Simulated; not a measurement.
# Monolayer WSO (1T type, a generated structure): simulated STM, part 2 of 2

Aim: relax monolayer WSO (1T type, a generated structure), then simulate its STM images at several biases.

DFT PBE+D3(BJ), scalar-relativistic, plane waves, PAW.

### Step 5. Densities by energy window

The windows are in eV from the zero of bias; a denser mesh resolves them.

The input, input.yaml:

```yaml
crystal:
  lattice:
    - [3.0186555061, 0.0, 0.0]
    - [-1.5093277531, 2.6142323536, 0.0]
    - [0.0, 0.0, 19.7939550778]
  atoms:
    - { symbol: W, position: [0.0, 0.0, 0.5135159054] }
    - { symbol: O, position: [0.3333333333, 0.6666666667, 0.5705759679] }
    - { symbol: S, position: [0.6666666667, 0.3333333333, 0.4294240321] }
basis:
  ecutwfc: 420
  fft_grid_basis: typed
kpoints:
  mp_grid: { grid: [39, 39, 1] }
hamiltonian:
  xc: pbe
  dispersion: d3bj
scf:
  occupations: { method: gaussian, width: 0.05 }
output:
  forces: true
  eigenvalues: true
  band_densities:
    - { e_range: [-2.0, -1.0] }
    - { e_range: [-1.0, -0.5] }
    - { e_range: [-0.5, -0.25] }
    - { e_range: [-0.25, 0.0] }
    - { e_range: [0.0, 0.25] }
    - { e_range: [0.25, 0.5] }
    - { e_range: [0.5, 1.0] }
    - { e_range: [1.0, 1.5] }
  band_residual_tolerance: 1.0e-05
  write_potential: true
  elf: true
  write_density: true
  volumetric_format: npy
efield:
  axis: 3
  dipole_correction: true
  ramp_width: 0.04
checkpoint:
  read: start.run
  write: ck
  compress: false
  write_wavefunctions: false
  write_every: 100000
```

Started as:

```console
$ dft run input.yaml --threads 1 --pin off --max-ram 2211MiB --backend cpu --events-out ev --progress --plain --runs-dir out
```

Output:

```text
Warning: RAYON_NUM_THREADS=1 ignored (pool sized by the plan → 1); use --threads N
Engine: dft, aarch64-unknown-linux-gnu
Pseudopotentials: kind: paw
Pseudopotential: W, paw, valence charge 14, recommended cutoff 420 eV (normal), W.paw
Pseudopotential: O, paw, valence charge 6, recommended cutoff 420 eV (normal), O.paw
Pseudopotential: S, paw, valence charge 6, recommended cutoff 420 eV (normal), S.paw
Functional definition: PBE
  parameter kappa = 0.804
  parameter beta = 0.06672455060314922
  exchange = pbe_x(kappa = kappa, mu = beta*pi^2/3)
  correlation = pbe_c(beta = beta)
Crystal: 3 atoms, lattice volume = 156.203 Å³
Basis set: ecut = 420 eV, 3019 PW (Γ), exchange–correlation on 48×48×270 points (8 copies of the dense FFT grid, shifted against one another)
Bands: 17, of which v1, the nominal top of the filled ones, is band 13 counted from 1 (12 counted from 0)
Symmetry: 6 space group operations
Space group: P3m1 (ITA 156), of the structure as read, at distance tolerance 5.4e-5 Å
k-points: 147 of 1521 (time reversal used)
Non-local potential: W, projectors of the file, l = 0: 3, l = 1: 2, l = 2: 2, l = 3: 1
Non-local potential: O, projectors of the file, l = 0: 2, l = 1: 2, l = 2: 1
Non-local potential: S, projectors of the file, l = 0: 2, l = 1: 2, l = 2: 2
PAW form: soft (Blöchl's): semilocal exchange-correlation on the pseudo side does not see the compensation charge
PAW one-centre angular grid: W, 590 points (default); XC on 64 Gauss nodes
PAW one-centre angular grid: O, 110 points (default); XC on 64 Gauss nodes
PAW one-centre angular grid: S, 110 points (default); XC on 64 Gauss nodes
Initial density: read from a saved state, or passed on in memory by an earlier SCF of this step, an earlier step, the calling program or the single point that the run made first
Initial wavefunctions: pseudopotential atomic-orbital guess
Functional: x = pbe(κ = 0.804, μ = 0.2195149727645171), c = pbe(β = 0.06672455060314922)
iter 1 solved again at ethr=2.76e-6 eV; its pass at ethr=3.10e-3 eV (dr2=7.16e-4 eV) is discarded
SCF iter   1: F=—  HF=-11855.461575 eV  |F-HF|=—  |Δ(HF+E_count)|=         —  Δρ=3.76e-4  dr2=2.36e-4  ethr=2.76e-6  p=-0.044 e·Å  D=-5.09e-2 V/Å  ΔV_dip=1.01 eV  dr2_dipole=1.72e-7  V_vac-E_F(+/−)=5.78/4.77 eV  ⟨swp⟩=4.4  Hψ=25624  notcnv=0
efield: sawtooth ramp at fractional position 0.9800 (handed on by an earlier solve), width 0.0400; the density the first Hamiltonian is built on has a dipole p = -0.044 e·Å; the dipole correction subtracts the counter field D = -5.09e-2 V/Å, which shifts the + side's vacuum level by +1.01 eV against the − side's; the planar-averaged density in the ramp window peaks in size at 1.9e-6 e/Å³
preconditioner: auto → LDOS  [metal: Δε(μ)=0.035 eV  Ē_g=9.930 eV  σ=0.050 eV  W_gap=0.37  n_scr=12 (ndim 8)  ℏωp=12.6 eV  f_vac=0.697  D(μ)=0.52/eV (n_scr^D=4)  β→1.0]
SCF iter   2: F=—  HF=-11855.461561 eV  |F-HF|=—  |Δ(HF+E_count)|=   1.39e-5  Δρ=2.28e-4  dr2=1.85e-4  ethr=9.08e-7  p=-0.045 e·Å  D=-5.23e-2 V/Å  ΔV_dip=1.04 eV  dr2_dipole=1.84e-7  V_vac-E_F(+/−)=5.78/4.74 eV  ⟨swp⟩=3.2  Hψ=5673  notcnv=0
SCF iter   3: F=—  HF=-11855.461510 eV  |F-HF|=—  |Δ(HF+E_count)|=   5.15e-5  Δρ=4.23e-5  dr2=5.49e-6  ethr=7.13e-7  p=-0.045 e·Å  D=-5.17e-2 V/Å  ΔV_dip=1.02 eV  dr2_dipole=4.11e-9  V_vac-E_F(+/−)=5.78/4.76 eV  ⟨swp⟩=2.0  Hψ=3673  notcnv=0
SCF iter   4: F=—  HF=-11855.461572 eV  |F-HF|=—  |Δ(HF+E_count)|=   6.19e-5  Δρ=1.16e-5  dr2=3.30e-7  ethr=2.11e-8  p=-0.045 e·Å  D=-5.17e-2 V/Å  ΔV_dip=1.02 eV  dr2_dipole=1.08e-8  V_vac-E_F(+/−)=5.78/4.76 eV  ⟨swp⟩=3.1  Hψ=5101  notcnv=0
SCF iter   5: F=-11855.461572 eV  HF=-11855.461572 eV  |F-HF|=3.33e-8  |Δ(HF+E_count)|=   9.77e-8  Δρ=4.40e-6  dr2=6.73e-8  ethr=3.85e-10  p=-0.045 e·Å  D=-5.17e-2 V/Å  ΔV_dip=1.02 eV  dr2_dipole=8.56e-9  V_vac-E_F(+/−)=5.78/4.76 eV  ⟨swp⟩=20.2  Hψ=27194  notcnv=0
SCF 1 converged in 5 iterations: F = -11855.461572 eV  dr2 = 6.73e-8
NSCF: frozen V_eff on 49 k-points
efield: sawtooth ramp at fractional position 0.9800 (kept from the solve that this one continues, or follows in the run), width 0.0400; the density the first Hamiltonian is built on has a dipole p = -0.045 e·Å; the dipole correction subtracts the counter field D = -5.17e-2 V/Å, which shifts the + side's vacuum level by +1.02 eV against the − side's; the planar-averaged density in the ramp window peaks in size at 1.9e-6 e/Å³
WARN: The input density's exchange-correlation potential varies sharply where the density is thin. Do not read a vacuum level from v_tot or v_xc, or from such a field of the output density. On a cell that repeats whose density bears no net charge and no dipole along the vacuum's axis use v_es (v_loc + v_h of the components); under efield.dipole_correction with no amplitude use v_es + v_field, which holds any external_charges[].barrier, or the levels of the report's work_function block, which leave it out; under a non-zero efield.amplitude the vacuum is tilted and has no level; on a cell that repeats and bears such a dipole with no correction it is tilted too, and efield.dipole_correction with no amplitude gives each side of its ramp a level where efield: is served; in a cell that repeats whose density bears a net charge (total_charge, or a fill off its count) it is curved and has none; of a slab under crystal.periodic whose density bears no net charge use v_es, which has a level on each side, short of where the two are joined; of another it falls or rises all the way out and has none; of a slab beside external_charges read slab_vacuum_level instead, which it has where they leave it neutral. The grid or the basis barely resolves most such structure, and the values can differ between equally converged runs; as a rule a tighter scf.convergence.dr2_threshold does not remove it. Where the density itself ripples (under the LDA too) a higher basis.ecutwfc lessens it. The files hold the spikes' plane waves up to the density's cutoff. Files: v_tot and the like, and their columns of v_z.tsv (output.write_potential); v_xc and the like, and their columns of v_comp_z.tsv (output.write_potential_components); where files of the output density stand in their place, no point of their own thin density is over the threshold below, and this is of outcome.potential() and, of a run that writes arrays (npy), the arrays of these names. Measured: with its Gaussian average of σ = 0.25 Å subtracted twice, the exchange-correlation potential is over 0.1 eV at 14 of the grid points where the equally averaged density (valence and model cores) is under 1e-3 e/Å³, and 0.139 eV at the most among them, at an averaged density of 1.9e-8 e/Å³. See output.write_potential in the manual, Limitations
SCF converged after 5 iterations
Free energy (F): -11855.461572 eV
Harris-Foulkes:  -11855.461572 eV  (|F-HF|=3.33e-8)
Internal energy: -11855.460926 eV  (E = F + TS)
E sigma→0 (E₀):  -11855.461249 eV
Entropy (-TS):   -0.000646 eV (-0.215 meV/atom)
Fermi energy:    -0.277166 eV
Dipole field:    D = -0.051795 V/Å  (p = -0.044711 e·Å, saw-weighted, corrected)
Work function:   Φ+ = 5.7814 eV   Φ− = 4.7562 eV
Levels:          The Fermi level and band energies are counted from a zero that moves with the ramp; work functions are not
--- Per-component energies (eV) ---
  E_band       = -524.522726
  E_kinetic    = 732.895233
  E_local      = -18093.724226  (includes V_loc(G=0)·N_el)
  E_nonlocal   = 76.718547
  E_hartree    = 8672.391562
  E_xc         = -437.670259
  E_vxc        = -420.166098  (∫ρ·V_xc dr)
  E_paw        = -9320.421411  (= ΣΔE_a)
  E_vpaw       = -165.213111  (= ΣTr[D̂ρ^β])
  E_aug_tail   = 0.002359  (compensation charges beyond the density's cutoff)
  E_efield     = 0.001158  (sawtooth field / dipole correction)
  E_vefield    = 0.196313  (∫n·V_field dr)
  E_ewald      = 6515.029711
  E_disp       = -0.683599  (pairwise vdW)
  E_smearing   = -0.000646  (= −TS)
  E_closure    = 0.000000  (closes the sum)
  Σ components = -11855.461572   (vs F -11855.461572, Δ=0.00e0)
--- Forces (eV/Å), atoms counted from 1 ---
  atom   1  W      0.00000000     0.00000000    -0.15158038
  atom   2  O      0.00000000     0.00000000     0.03397394
  atom   3  S      0.00000000     0.00000000     0.11771138
  max |Σ_I F_I| component: 1.05e-4 eV/Å
--- Band table (eV; the first three rows and the last of 147) ---
  k-point 0: bands = ["-75.4413", "-39.6788", "-39.4924", "-39.4924", "-20.2403", "-15.4830", "-7.9252", "-6.2214", "-6.2214", "-4.4324", "-1.2732", "-1.2732", "-0.6949", "-0.6949", "-0.5243", "3.4565", "3.6912"]
  k-point 1: bands = ["-75.4410", "-39.6781", "-39.4964", "-39.4933", "-20.2354", "-15.4762", "-7.9122", "-6.2435", "-6.2148", "-4.4077", "-1.4151", "-1.3502", "-0.6594", "-0.6156", "-0.4728", "3.4704", "3.6599"]
  k-point 2: bands = ["-75.4404", "-39.6759", "-39.5083", "-39.4959", "-20.2211", "-15.4555", "-7.8737", "-6.3047", "-6.1960", "-4.3398", "-1.7229", "-1.5138", "-0.6615", "-0.4452", "-0.3224", "3.4431", "3.6475"]
  k-point 146: bands = ["-75.4008", "-39.9267", "-39.8824", "-39.5460", "-19.6463", "-13.3594", "-6.9325", "-6.8150", "-6.6707", "-5.1639", "-4.8289", "-4.7112", "0.1509", "0.5503", "0.9077", "3.2614", "5.4030"]
--- Band densities, each state counted as filled ---
  window                                       electrons  max residual (eV)  cut levels
  e_range: [-2, -1]                             0.852071             3.4e-9           0
  e_range: [-1, -0.5]                           0.854701             3.3e-9           0
  e_range: [-0.5, -0.25]                        0.349770             3.4e-9           0
  e_range: [-0.25, 0]                           0.166995             3.8e-7           0
  e_range: [0, 0.25]                            0.173570             3.3e-6           0
  e_range: [0.25, 0.5]                          0.302433             3.1e-6           0
  e_range: [0.5, 1]                             0.996713             3.5e-6           0
  e_range: [1, 1.5]                             0.783695             3.0e-6           0
```

Wall time 61 s (1 thread of Arm Neoverse V1, shared host); peak memory 0.6 GiB.

This gives work function 5.78 eV (top face), 4.76 eV (bottom face); dipole along +c -0.045 e·Å per cell.

band_densities.tsv:

```
# window	n_electrons	max_residual_ev	n_cut_levels
# fermi_ev = -0.277166
# range_zeros_ev = -0.277166
# range_zeros_ev: from where a range's energies are measured, in spin up and in spin down where the run solves two channels
e_range_-2_-1	0.852071	3.442e-9	0
e_range_-1_-0.5	0.854701	3.282e-9	0
e_range_-0.5_-0.25	0.349770	3.382e-9	0
e_range_-0.25_0	0.166995	3.812e-7	0
e_range_0_0.25	0.173570	3.294e-6	0
e_range_0.25_0.5	0.302433	3.108e-6	0
e_range_0.5_1	0.996713	3.512e-6	0
e_range_1_1.5	0.783695	2.952e-6	0
```

### Step 6. STM images

Tersoff–Hamann simulation (s-wave tip); biases are sample biases.

Images at several biases, each described by its contrast.

| bias | height (Å) | bright/dark | brightest over |
| --- | --- | --- | --- |
| −2.00 V | 2.5 | 3.1 | top O atoms |
| −1.00 V | 2.5 | 2.4 | top O atoms |
| −0.50 V | 2.5 | 2 | top O atoms |
| −0.25 V | 2.5 | 1.6 | top O atoms |
| +0.25 V | 2.5 | 1.5 | top O atoms |
| +0.50 V | 2.5 | 1.6 | top O atoms |
| +1.00 V | 2.5 | 2.2 | top O atoms |
| +1.50 V | 2.5 | 2.2 | top O atoms |

The slab has states at the Fermi level, though not all of them need reach the top face. Its work function (top face) is 5.78 eV.

Constant-current image at a set point of 7.1 × 10⁻⁶ e/Å³, bias −0.25 V (filled states), over one surface cell. Columns run along a, rows up along b; exposed atoms at O (0.33, 0.67), W (0.00, 0.00), S (0.67, 0.33).

Ten even steps from ' ' (0.00 pm) to '@' (17.72 pm):
```
    ..--==++********++==--..    
  ..--==**####%%####**==--..    
..--==**##%%@@@@%%##**==--......
::==**##%%@@@@@@%%##**==::......
==++##%%@@@@@@@@%%##++==::....::
==**##@@@@@@@@@@##**==--::..::--
++**%%@@@@@@@@%%**++--::::::::--
++**##%%%%%%##**++==::::..::::==
++**########**++==--::....::--==
==++******++==--::::......::::--
============--::::........::::--
::------::::::::..........::::::
..............::::::::::::......
      ......::::::--::::::......
      ....::----====----::....  
      ..::====++++++====::..    
```

The brightest spots lie over the top O atoms; the darkest points are over the W atoms about 1.1 Å below the slab's top atoms. The corrugation is 18 pm at a mean tip height of 2.5 Å.

Constant-current image at a set point of 2.3 × 10⁻⁶ e/Å³, bias +0.25 V (empty states), over one surface cell. Columns run along a, rows up along b; exposed atoms at O (0.33, 0.67), W (0.00, 0.00), S (0.67, 0.33).

Ten even steps from '0' (0.00 pm) to '9' (8.97 pm):
```
0013456666543100
0134577877543100
1346788887643111
2457899987542111
3578999987532112
4678999876432223
5688998865322223
5678887654321234
5677776543211234
4556554332111233
3444433221111223
2333222211111222
1111112222222211
0001112233322111
0001123344332110
0001234555432100
```

The brightest spots lie over the top O atoms; the darkest points are over the W atoms about 1.1 Å below the slab's top atoms. The corrugation is 9 pm at a mean tip height of 3.0 Å. So weak a contrast depends on the k-mesh and on the tip.

### Step 7. Decay, spin and depth

Decay of the current with height.

Near 4 Å the plane average falls as exp(−2.49 z/Å), a factor of 12 per ångström, which gives an apparent barrier of 5.9 eV (0.952 eV Å² times the slope squared). The vacuum level lies 5.78 eV above zero bias. The two are close, as expected where zone-centre states near the Fermi level carry the current.

Shares of each window's states by atomic plane (%), top plane first:

```
  window (eV)  states  1 O  2 W  3 S
     -2 to -1    0.85   29   43   28
   -1 to -0.5    0.85   26   49   25
-0.5 to -0.25    0.35   24   52   24
  -0.25 to +0    0.17   23   51   26
  +0 to +0.25    0.17   22   51   27
+0.25 to +0.5    0.30   23   51   27
   +0.5 to +1    1.00   21   52   26
   +1 to +1.5    0.78   18   58   24
```

### Step 8. What came out

What follows sums up all 2 parts.

| quantity | value |
| --- | --- |
| work function, top face | 5.78 eV |
| gap of the slab on its mesh | none (metal) |
| corrugation at −0.25 V, tip 2.5 Å up | 18 pm |
| corrugation at +0.25 V, tip 3.0 Å up | 9 pm |

In words: At −0.25 V the brightest spots lie over the top O atoms; the darkest points are over the W atoms about 1.1 Å below the slab's top atoms. At +0.25 V the brightest spots lie over the top O atoms; the darkest points are over the W atoms about 1.1 Å below the slab's top atoms. The model has an s-wave tip and no tip-sample forces.
